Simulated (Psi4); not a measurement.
# CdHOF (SMILES [OH][Cd][F]) at B3LYP/def2-SVP (core potential, sweep point 3)

What is the vertical ionisation energy of CdHOF at B3LYP/def2-SVP (core potential, sweep point 3)? 

The results are computed with Psi4 1.11.

4 further runs of the same task are left out: 4 set aside as unsound or not needed.

## Step 1: The structure to begin with

CdHOF: 4 atoms, total charge 0, spin state singlet. As SMILES, `[OH][Cd][F]`. The shape is that of a PBE0-D4/def2-TZVP optimisation.

Bond lengths: O1–Cd2 1.952 Å, Cd2–F3 1.928 Å, O1–H4 0.960 Å. Angles: O1–Cd2–F3 176.2°, Cd2–O1–H4 112.1°.

## Step 2: The energy at B3LYP/def2-SVP (core potential, sweep point 3)

The input, calc.dat:

```
memory 1600 MB

molecule {
  0 1
  O     -0.855700     0.706600    -0.796900
  Cd     0.572200    -0.196100     0.181200
  F      2.065500    -1.026500     1.074500
  H     -1.726600     0.455700    -0.479200
  symmetry c1
}

set {
  basis                def2-SVP
  puream               true
  scf_type             pk
  dft_radial_points    35
  dft_spherical_points 110
}

e, wfn = energy('b3lyp', return_wfn=True)
```

On the command line:

```sh
$ psi4 calc.dat calc.out -n 1
```

calc.out:

```text
[...]
    !!!  WARNING: ECP capability is in beta. Please check occupations closely.  !!!
[...]
  Running in c1 symmetry.
[...]
  Nuclear repulsion =  112.371744168452153
[...]
  Multiplicity = 1
[...]
  Nalpha       = 19
  Nbeta        = 19
[...]
    Number of basis functions: 64
[...]
   @RKS iter   1:  -342.94277881386489   -8.54420e-01   1.48786e-02 ADIIS/DIIS
[...]
   @RKS iter  10:  -343.31633511182457   -5.27945e-09   3.98476e-07 DIIS
[...]
    Orbital Energies [Eh]
    ---------------------
    Doubly Occupied:
       1A    -24.608100     2A    -19.121836     3A     -4.201146
       4A     -2.707802     5A     -2.706627     6A     -2.703457
       7A     -1.056261     8A     -0.940569     9A     -0.574071
      10A     -0.557756    11A     -0.556475    12A     -0.552967
      13A     -0.552964    14A     -0.433481    15A     -0.365911
      16A     -0.338865    17A     -0.337471    18A     -0.317249
      19A     -0.288055
[...]
  @RKS Final Energy:  -343.31633511182457
   => Energetics <=
    Nuclear Repulsion Energy =            112.3717441684521532
    One-Electron Energy =                -765.3621641438332972
    Two-Electron Energy =                 338.0164671754787378
    DFT Exchange-Correlation Energy =     -28.3423823119220835
    Empirical Dispersion Energy =           0.0000000000000000
    VV10 Nonlocal Energy =                  0.0000000000000000
    Total Energy =                       -343.3163351118245714
[...]
 Multipole Moments:
 ------------------------------------------------------------------------------------
     Multipole            Electronic (a.u.)      Nuclear  (a.u.)        Total (a.u.)
 ------------------------------------------------------------------------------------
 L = 1.  Multiply by 2.5417464519 to convert [e a0] to [Debye]
 Dipole X            :          1.2702284           -2.0732762           -0.8030478
 Dipole Y            :         -1.0931480            1.0816228           -0.0115252
 Dipole Z            :          1.2007077           -1.1585538            0.0421539
 Magnitude           :                                                    0.8042360
[...]
```

It took 2.3 s on 1 thread of Intel Xeon Platinum 8488C (Sapphire Rapids), shared host; peak memory 0.25 GiB.

## Step 3: The doublet cation

The input, input.inp:

```
memory 1.6 GB

molecule {
  1 2
  O     -0.855700     0.706600    -0.796900
  Cd     0.572200    -0.196100     0.181200
  F      2.065500    -1.026500     1.074500
  H     -1.726600     0.455700    -0.479200
  symmetry c1
}

set {
  basis def2-SVP
  reference uks
  puream true
  scf_type pk
  dft_radial_points 35
  dft_spherical_points 110
  maxiter 150
}

energy('b3lyp')
```

On the command line:

```sh
$ psi4 -n 1 input.inp input.out
```

input.out:

```text
[...]
    !!!  WARNING: ECP capability is in beta. Please check occupations closely.  !!!
[...]
  Running in c1 symmetry.
[...]
  Nuclear repulsion =  112.371744168452153
[...]
  Multiplicity = 2
[...]
  Nalpha       = 19
  Nbeta        = 18
[...]
    Number of basis functions: 64
[...]
   @UKS iter   1:  -342.56778878827913   -4.79430e-01   1.28545e-02 ADIIS/DIIS
[...]
   @UKS iter  12:  -342.92048035319590   -1.53948e-07   9.79944e-07 DIIS
[...]
   @S^2 Observed:                7.574368296E-01
[...]
    Orbital Energies [Eh]
    ---------------------
    Alpha Occupied:
       1A    -24.880076     2A    -19.518164     3A     -4.474575
       4A     -2.981215     5A     -2.980305     6A     -2.977960
       7A     -1.328343     8A     -1.316391     9A     -0.872053
      10A     -0.837178    11A     -0.833264    12A     -0.821688
      13A     -0.821658    14A     -0.764553    15A     -0.706315
      16A     -0.666267    17A     -0.617645    18A     -0.606561
      19A     -0.587953
    Alpha Virtual:
      20A     -0.325390    21A     -0.224137    22A     -0.223873
      23A     -0.174003    24A     -0.073536    25A     -0.054239
[...]
  @UKS Final Energy:  -342.92048035319590
   => Energetics <=
    Nuclear Repulsion Energy =            112.3717441684521532
    One-Electron Energy =                -754.3731280027029698
    Two-Electron Energy =                 327.1269970526426505
    DFT Exchange-Correlation Energy =     -28.0460935715876829
    Empirical Dispersion Energy =           0.0000000000000000
    VV10 Nonlocal Energy =                  0.0000000000000000
    Total Energy =                       -342.9204803531958987
[...]
 Multipole Moments:
 ------------------------------------------------------------------------------------
     Multipole            Electronic (a.u.)      Nuclear  (a.u.)        Total (a.u.)
 ------------------------------------------------------------------------------------
 L = 1.  Multiply by 2.5417464519 to convert [e a0] to [Debye]
 Dipole X            :          0.1185621           -2.0732762           -1.9547141
 Dipole Y            :         -0.5416194            1.0816228            0.5400033
 Dipole Z            :          0.6130365           -1.1585538           -0.5455173
 Magnitude           :                                                    2.1000238
[...]
```

It took 2.4 s on 1 thread of Intel Xeon Platinum 8488C (Sapphire Rapids), shared host; peak memory 0.25 GiB.

## Step 4: Results

At B3LYP/def2-SVP (core potential, sweep point 3):

```
                                          quantity          value
                       singlet CdHOF: total energy  -343.31634 Eh
                      singlet CdHOF: dipole moment         2.04 D
                        singlet CdHOF: HOMO energy       -7.84 eV
                        singlet CdHOF: LUMO energy       -1.99 eV
                      singlet CdHOF: HOMO–LUMO gap        5.85 eV
                      doublet cation: total energy  -342.92048 Eh
doublet cation: HOMO energy (highest over α and β)      -15.20 eV
 doublet cation: LUMO energy (lowest over α and β)      -13.70 eV
                              doublet cation: ⟨S²⟩          0.757
vertical ionisation energy (to the doublet cation)      10.772 eV
```

In words: Removing an electron at fixed nuclei costs 10.77 eV (1039 kJ/mol). −ε(HOMO) before ionisation, 7.84 eV, is 2.93 eV below this ionisation energy.
